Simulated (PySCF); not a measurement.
# H4PtS4 (-2): ligand-field states

What do calculations give for the ligand-field states of H4PtS4 (-2)?

Programs: PySCF 2.14.0, with routines of our own; each step states its level. All values are computed. Atoms count from 0.

### 1 The system as given

9 atoms, charge -2, states of the metal's open shell are computed; geometry from: model geometry, bond lengths from ionic radii.

### 2 Ligand-field states: state-averaged CASSCF in water

What the job is given:

```
{"job": {"kind": "lf", "basis": {"metal": "x2c-TZVPall", "ligand": "x2c-SVPall"}, "nevpt": true, "solvent": "water"}, "charge": -2, "metal": "Pt", "open_shell": "d8"}
Pt     0.000000     0.000000     0.000000
S      1.397187     1.397187     1.397188
H      0.608144     2.474906     1.541526
S     -1.397187    -1.397187     1.397188
H     -0.608144    -2.474906     1.541526
S     -1.397187     1.397187    -1.397188
H     -2.474906     0.608144    -1.541526
S      1.397187    -1.397187    -1.397188
H      2.474906    -0.608144    -1.541526
```

With the program's defaults for keys left out, this is: state-averaged CASSCF of the metal d shell, SC-NEVPT2 on the averaged canonical orbitals, state-interaction spin-orbit coupling.

On the command line:

```
$ OMP_NUM_THREADS=1 python lf_run.py task.json out
```

This one command runs all jobs of the session in turn.

Log:

```text
basis functions 173, electrons 148, active (8e, 5o)
stage 1: DIIS on the effective Fock matrix, level shift 0.30
cycle   1  E = -19999.9588666237  dE = -2.000e+04  max|g| = 3.244e+00
cycle   2  E = -20005.2688587627  dE = -5.310e+00  max|g| = 2.058e+00
cycle   3  E = -20004.7216903647  dE =  5.472e-01  max|g| = 2.210e+00
cycle   4  E = -20009.2588814499  dE = -4.537e+00  max|g| = 2.367e-01
cycle   5  E = -20009.4421867268  dE = -1.833e-01  max|g| = 1.770e-01
cycle   6  E = -20009.4948890472  dE = -5.270e-02  max|g| = 9.460e-02
cycle   7  E = -20009.5094051197  dE = -1.452e-02  max|g| = 4.485e-02
cycle   8  E = -20009.5127487260  dE = -3.344e-03  max|g| = 1.669e-02
cycle   9  E = -20009.5133508781  dE = -6.022e-04  max|g| = 7.721e-03
cycle  10  E = -20009.5135320844  dE = -1.812e-04  max|g| = 3.114e-03
cycle  11  E = -20009.5135735734  dE = -4.149e-05  max|g| = 1.634e-03
cycle  12  E = -20009.5135838239  dE = -1.025e-05  max|g| = 9.374e-04
cycle  13  E = -20009.5135869708  dE = -3.147e-06  max|g| = 5.495e-04
cycle  14  E = -20009.5135878915  dE = -9.207e-07  max|g| = 3.494e-04
cycle  15  E = -20009.5135881780  dE = -2.865e-07  max|g| = 2.150e-04
cycle  16  E = -20009.5135882731  dE = -9.508e-08  max|g| = 1.250e-04
cycle  17  E = -20009.5135883190  dE = -4.594e-08  max|g| = 7.243e-05
cycle  18  E = -20009.5135883308  dE = -1.183e-08  max|g| = 4.087e-05
cycle  19  E = -20009.5135883349  dE = -4.075e-09  max|g| = 2.364e-05
cycle  20  E = -20009.5135883368  dE = -1.870e-09  max|g| = 1.394e-05
cycle  21  E = -20009.5135883378  dE = -1.004e-09  max|g| = 8.573e-06
converged average energy = -20009.5135883378

 mult deg   label        CASSCF/cm-1   NEVPT2/cm-1
   3   2   3E                  0.0           0.0
   3   1   3A               2223.3        3213.0
   1   1   1A               6118.7        3736.1
   3   1   3B               4392.0        6264.2
   1   2   1E               9450.4        7398.4
   1   1   1B               9164.1        8467.3
   1   1   1B              11213.0       10458.7
   3   2   3E               9716.8       13663.4
   1   1   1B              15715.9       15158.8
   1   1   1A              17949.1       16489.5
   1   2   1E              18143.5       18911.9
   3   2   3E              16424.1       19020.6
   3   1   3A              17225.0       20210.8
   3   1   3B              17093.0       24357.8
   1   1   1A              21441.8       24697.7
   1   2   1E              22778.1       26929.4
   1   1   1A              27435.6       30102.5
   1   1   1B              28877.4       34188.6
   1   1   1A              46271.8       49058.8

spin-orbit levels / cm-1
      0.00  x1  3E 0.82 3A 0.12 1A 0.03
   1236.85  x2  3E 0.69 3A 0.16 3B 0.12
   1297.34  x1  3E 0.94 3E 0.04
   1547.10  x1  3E 0.68 3B 0.22 1B 0.05
   3795.67  x1  3E 0.85 1B 0.06 1B 0.04
   4017.82  x1  3A 0.48 1A 0.41 3E 0.06
   6239.15  x2  3A 0.66 3E 0.14 1E 0.08
   6952.38  x2  1E 0.47 3B 0.37 3E 0.04
   7958.24  x1  1A 0.44 3E 0.21 3A 0.20
   9835.42  x1  1B 0.57 3B 0.22 3E 0.11
  10101.29  x1  1B 0.51 3E 0.35 1B 0.04
  13661.25  x1  3B 0.51 3E 0.25 1B 0.12
  13843.78  x2  3B 0.45 1E 0.26 3E 0.12
  17703.71  x1  3E 0.93 3E 0.05
  18083.08  x1  1B 0.53 3B 0.17 3E 0.12
  18363.56  x2  3E 0.61 3A 0.13 3B 0.12
  18506.77  x1  3E 0.42 1A 0.25 1A 0.08
  18970.33  x1  3E 0.93 1B 0.03
  19677.34  x1  1A 0.42 3E 0.22 3E 0.20
  21698.95  x1  3E 0.37 1B 0.32 1B 0.21
  22967.21  x2  1E 0.35 3E 0.31 3A 0.16
  23095.78  x1  3E 0.38 3A 0.37 1A 0.11
  23321.06  x1  3E 0.86 1B 0.07 1B 0.06
  23713.01  x2  1E 0.47 3E 0.33 3B 0.08
  23984.19  x1  3E 0.69 1B 0.17 1B 0.08
  24441.65  x1  3E 0.96
  25454.21  x2  3A 0.71 3E 0.23 1E 0.03
  26274.12  x1  3A 0.48 3E 0.23 1A 0.19
  28732.75  x2  1E 0.43 3B 0.40 1E 0.06
  29435.41  x1  1A 0.97
```

It took 22 s on 1 thread of Arm Neoverse V2, shared host; peak memory 0.5 GiB.

Warnings kept with the result: strongly covalent, metal-shell active space is small for this complex.

Key values:

| quantity | value |
| --- | --- |
| spin-orbit constant ζ | 3549 cm⁻¹ |

Powder susceptibility:

| T (K) | χT (cm³ K/mol) | μ(eff) |
| --- | --- | --- |
| 2 | 0.005 | 0.19 |
| 5 | 0.012 | 0.31 |
| 10 | 0.023 | 0.43 |
| 20 | 0.047 | 0.61 |
| 30 | 0.070 | 0.75 |
| 50 | 0.117 | 0.97 |
| 75 | 0.175 | 1.18 |
| 100 | 0.234 | 1.37 |
| 150 | 0.350 | 1.67 |
| 200 | 0.467 | 1.93 |
| 250 | 0.584 | 2.16 |
| 300 | 0.700 | 2.37 |

### 3 Ligand-field states: state-averaged CASSCF (angle to the S4 axis at 45°) in water

What the job is given:

```
{"job": {"kind": "lf", "basis": {"metal": "x2c-TZVPall", "ligand": "x2c-SVPall"}, "nevpt": true, "solvent": "water", "reuse": true}, "charge": -2, "metal": "Pt", "open_shell": "d8"}
Pt     0.000000     0.000000     0.000000
S      1.210000     1.210000     1.711198
H      0.401619     2.268381     1.887975
S     -1.210000    -1.210000     1.711198
H     -0.401619    -2.268381     1.887975
S     -1.210000     1.210000    -1.711198
H     -2.268381     0.401619    -1.887975
S      1.210000    -1.210000    -1.711198
H      2.268381    -0.401619    -1.887975
```

With the program's defaults for keys left out, this is: state-averaged CASSCF of the metal d shell, SC-NEVPT2 on the averaged canonical orbitals, state-interaction spin-orbit coupling.

Log:

```text
basis functions 173, electrons 148, active (8e, 5o)
start from the orbitals of the previous structure
stage 1: DIIS on the effective Fock matrix, level shift 0.30
cycle   1  E = -20006.9948355031  dE = -2.001e+04  max|g| = 8.178e+01
cycle   2  E = -20009.2349073491  dE = -2.240e+00  max|g| = 4.938e-01
cycle   3  E = -20009.4366807599  dE = -2.018e-01  max|g| = 1.463e-01
cycle   4  E = -20009.4787874694  dE = -4.211e-02  max|g| = 6.931e-02
cycle   5  E = -20009.4887351703  dE = -9.948e-03  max|g| = 4.561e-02
cycle   6  E = -20009.4920126485  dE = -3.277e-03  max|g| = 2.801e-02
cycle   7  E = -20009.4931606313  dE = -1.148e-03  max|g| = 1.525e-02
cycle   8  E = -20009.4936288181  dE = -4.682e-04  max|g| = 8.659e-03
cycle   9  E = -20009.4937828120  dE = -1.540e-04  max|g| = 5.429e-03
cycle  10  E = -20009.4938315355  dE = -4.872e-05  max|g| = 3.002e-03
...
cycle  33  E = -20009.4938597570  dE = -3.492e-09  max|g| = 4.340e-05
cycle  34  E = -20009.4938597578  dE = -8.258e-10  max|g| = 3.780e-05
cycle  35  E = -20009.4938597558  dE =  2.023e-09  max|g| = 4.867e-05
cycle  36  E = -20009.4938597523  dE =  3.558e-09  max|g| = 6.564e-05
cycle  37  E = -20009.4938597435  dE =  8.793e-09  max|g| = 8.618e-05
cycle  38  E = -20009.4938597289  dE =  1.454e-08  max|g| = 1.104e-04
cycle  39  E = -20009.4938597066  dE =  2.233e-08  max|g| = 1.409e-04
cycle  40  E = -20009.4938596622  dE =  4.446e-08  max|g| = 1.834e-04
stage 2: quasi-Newton rotations from the point of smallest gradient
cycle  42  E = -20009.4938597711  dE = -1.323e-08  max|g| = 1.326e-05
cycle  43  E = -20009.4938597730  dE = -1.928e-09  max|g| = 3.527e-06
converged average energy = -20009.4938597730

 mult deg   label        CASSCF/cm-1   NEVPT2/cm-1
   3   1   3A                  0.0           0.0
   1   1   1B               6064.7        4563.2
   3   2   3E               2920.6        4883.3
   1   1   1B               9361.2        7033.7
   1   1   1A              10465.0        9482.0
   1   2   1E              11909.8       12341.9
   3   2   3E               8657.7       13562.7
   3   1   3B               9857.3       14387.3
   1   2   1E              17062.2       18138.5
   3   2   3E              15146.2       18185.7
   1   1   1A              19183.9       20545.0
   1   1   1B              21518.6       24032.7
   1   2   1E              21066.9       25743.7
   3   1   3B              17792.6       26615.4
   3   1   3A              22692.3       28065.3
   1   1   1A              28186.8       32139.9
   1   1   1A              27587.5       33143.5
   1   1   1B              30907.2       37637.5
   1   1   1A              47315.4       51256.9

spin-orbit levels / cm-1
      0.00  x1  3A 0.76 3E 0.18
    677.95  x2  3A 0.80 3E 0.12 3E 0.03
   3301.03  x1  1B 0.48 3E 0.42 3B 0.05
   4890.82  x1  3E 0.88 3E 0.10
   5183.74  x1  3E 0.66 3E 0.14 3A 0.09
   6638.07  x1  1B 0.57 3E 0.27 3E 0.13
   6836.24  x2  3E 0.75 3A 0.10 3B 0.07
   7481.23  x1  3E 0.72 1B 0.17 3E 0.06
   8443.20  x1  1B 0.38 3E 0.32 3B 0.13
  10276.94  x1  1A 0.68 3E 0.19 3E 0.07
  11080.66  x2  1E 0.53 3B 0.19 3E 0.14
  16372.25  x1  3E 0.89 3E 0.11
  16738.97  x2  3E 0.66 3B 0.11 3A 0.07
  17534.65  x1  3E 0.54 3A 0.13 3E 0.09
  18069.70  x1  3E 0.78 3B 0.15 3E 0.04
  18743.13  x2  3B 0.50 3E 0.16 1E 0.11
  19039.60  x1  3B 0.61 3E 0.20 3E 0.13
  19514.95  x1  3E 0.47 3E 0.25 1B 0.18
  19826.78  x1  3E 0.34 3E 0.31 3B 0.15
  21409.49  x2  1E 0.61 3E 0.24 3E 0.07
  21541.82  x1  3E 0.58 3E 0.12 1B 0.11
  22347.29  x1  3E 0.40 1A 0.37 3A 0.09
  22862.86  x1  3E 0.98
  22968.51  x1  3E 0.40 1A 0.36 3A 0.11
  23210.38  x2  3E 0.45 1E 0.27 1E 0.16
  26080.73  x1  1B 0.59 3B 0.23 3E 0.15
  27910.66  x2  1E 0.69 3B 0.17 3B 0.05
  31676.73  x2  3A 0.89 3B 0.07
  32246.02  x1  3A 0.71 1A 0.17 1A 0.06
  34179.86  x2  3B 0.55 1E 0.26 3A 0.05
```

Run time: 26 s. Hardware: 1 thread of Arm Neoverse V2, shared host; peak memory 0.55 GiB.

Warnings kept with the result: strongly covalent, metal-shell active space is small for this complex.

Key values:

| quantity | value |
| --- | --- |
| spin-orbit constant ζ | 3515 cm⁻¹ |

Powder susceptibility:

| T (K) | χT (cm³ K/mol) | μ(eff) |
| --- | --- | --- |
| 2 | 0.008 | 0.25 |
| 20 | 0.078 | 0.79 |
| 100 | 0.390 | 1.76 |
| 300 | 1.073 | 2.93 |

### 4 Ligand-field states: state-averaged CASSCF (angle to the S4 axis at 50°) in water

What the job is given:

```
{"job": {"kind": "lf", "basis": {"metal": "x2c-TZVPall", "ligand": "x2c-SVPall"}, "nevpt": true, "solvent": "water", "reuse": true}, "charge": -2, "metal": "Pt", "open_shell": "d8"}
Pt     0.000000     0.000000     0.000000
S      1.310854     1.310854     1.555546
H      0.512892     2.379654     1.716243
S     -1.310854    -1.310854     1.555546
H     -0.512892    -2.379654     1.716243
S     -1.310854     1.310854    -1.555546
H     -2.379654     0.512892    -1.716243
S      1.310854    -1.310854    -1.555546
H      2.379654    -0.512892    -1.716243
```

Level: state-averaged CASSCF of the metal d shell, SC-NEVPT2 on the averaged canonical orbitals, state-interaction spin-orbit coupling.

Log:

```text
basis functions 173, electrons 148, active (8e, 5o)
start from the orbitals of the previous structure
stage 1: DIIS on the effective Fock matrix, level shift 0.30
cycle   1  E = -20008.6810821963  dE = -2.001e+04  max|g| = 4.529e+01
cycle   2  E = -20009.4240275674  dE = -7.429e-01  max|g| = 3.461e-01
cycle   3  E = -20009.4906531128  dE = -6.663e-02  max|g| = 8.801e-02
cycle   4  E = -20009.5042016632  dE = -1.355e-02  max|g| = 4.267e-02
cycle   5  E = -20009.5073154226  dE = -3.114e-03  max|g| = 2.636e-02
cycle   6  E = -20009.5084199623  dE = -1.105e-03  max|g| = 1.678e-02
cycle   7  E = -20009.5087963349  dE = -3.764e-04  max|g| = 9.559e-03
cycle   8  E = -20009.5089197096  dE = -1.234e-04  max|g| = 5.386e-03
cycle   9  E = -20009.5089643203  dE = -4.461e-05  max|g| = 2.722e-03
cycle  10  E = -20009.5089776814  dE = -1.336e-05  max|g| = 1.822e-03
...
cycle  29  E = -20009.5089838949  dE =  2.499e-08  max|g| = 1.455e-04
cycle  30  E = -20009.5089838507  dE =  4.418e-08  max|g| = 1.866e-04
cycle  31  E = -20009.5089837702  dE =  8.051e-08  max|g| = 2.434e-04
cycle  32  E = -20009.5089836166  dE =  1.536e-07  max|g| = 3.251e-04
cycle  33  E = -20009.5089833390  dE =  2.777e-07  max|g| = 4.357e-04
cycle  34  E = -20009.5089828271  dE =  5.119e-07  max|g| = 5.879e-04
cycle  35  E = -20009.5089818905  dE =  9.367e-07  max|g| = 7.943e-04
cycle  36  E = -20009.5089801699  dE =  1.721e-06  max|g| = 1.075e-03
stage 2: quasi-Newton rotations from the point of smallest gradient
cycle  38  E = -20009.5089839629  dE = -1.518e-08  max|g| = 1.513e-05
cycle  39  E = -20009.5089839651  dE = -2.219e-09  max|g| = 3.747e-06
converged average energy = -20009.5089839651

 mult deg   label        CASSCF/cm-1   NEVPT2/cm-1
   3   1   3A                  0.0           0.0
   3   2   3E                467.1         810.7
   1   1   1B               6480.3        4898.7
   1   1   1A               8220.7        6794.8
   1   1   1B               9484.0        7346.6
   1   2   1E               9861.6        8323.3
   3   1   3B               5965.1        8355.1
   3   2   3E               8024.3       11723.3
   1   1   1A              16782.1       15187.0
   1   2   1E              16215.2       16518.9
   3   2   3E              14640.3       16876.7
   1   1   1B              17083.1       17398.2
   3   1   3A              18910.5       22421.3
   3   1   3B              16217.6       23495.4
   1   2   1E              20870.1       24700.9
   1   1   1A              23495.9       27208.3
   1   1   1A              26278.1       28774.4
   1   1   1B              28640.1       33888.0
   1   1   1A              45619.2       48379.2

spin-orbit levels / cm-1
      0.00  x1  3E 0.52 3A 0.45
    973.08  x2  3A 0.53 3E 0.37 3B 0.05
   2121.97  x1  3E 0.64 1B 0.17 3B 0.14
   2305.55  x1  3E 0.91 3E 0.06
   3530.52  x1  3A 0.36 3E 0.35 3E 0.14
   4825.54  x1  3E 0.86 1B 0.05 3E 0.04
   4912.36  x2  3E 0.48 3A 0.34 3B 0.07
   7593.43  x1  1B 0.59 3E 0.29 1B 0.07
   8059.40  x1  1B 0.58 3E 0.14 3B 0.13
   8265.80  x2  1E 0.54 3B 0.29 3E 0.06
   9260.03  x1  1A 0.67 3E 0.18 3A 0.06
  14960.33  x2  3B 0.47 3E 0.31 1E 0.09
  15066.82  x1  3B 0.70 3E 0.20 3E 0.06
  15997.74  x1  3E 0.92 3E 0.07
  16933.83  x2  3E 0.40 1E 0.14 3B 0.12
  17436.74  x1  3E 0.55 3A 0.16 3E 0.07
  17511.92  x1  3E 0.90 3E 0.04 3E 0.03
  18461.38  x1  1A 0.67 3E 0.16 3A 0.08
  18850.96  x1  3E 0.34 1B 0.21 3B 0.21
  19602.36  x1  3E 0.40 1B 0.29 1B 0.14
  21455.17  x2  1E 0.80 3E 0.09 3E 0.08
  21785.27  x1  3E 0.69 1B 0.14 1B 0.07
  22215.07  x2  3E 0.70 1E 0.14 1E 0.08
  22350.71  x1  3E 0.63 1A 0.13 1A 0.09
  22750.90  x1  3E 0.98
  22887.53  x1  1B 0.47 3E 0.47 3B 0.04
  26828.58  x2  3A 0.44 1E 0.32 3B 0.13
  27996.04  x1  3A 0.73 1A 0.11 1A 0.05
  28083.51  x2  3A 0.49 1E 0.22 3B 0.22
  32006.86  x1  3B 0.70 3E 0.14 1B 0.13
```

Run time: 24 s. Hardware: 1 thread of Arm Neoverse V2, shared host; peak memory 0.54 GiB.

Warnings kept with the result: strongly covalent, metal-shell active space is small for this complex; spin Hamiltonian not valid, low-lying orbital states.

In short:

| quantity | value |
| --- | --- |
| spin-orbit constant ζ | 3534 cm⁻¹ |

Powder susceptibility:

| T (K) | χT (cm³ K/mol) | μ(eff) |
| --- | --- | --- |
| 2 | 0.006 | 0.21 |
| 20 | 0.056 | 0.67 |
| 100 | 0.281 | 1.50 |
| 300 | 0.827 | 2.57 |

(Continued in part 2 of 3.)
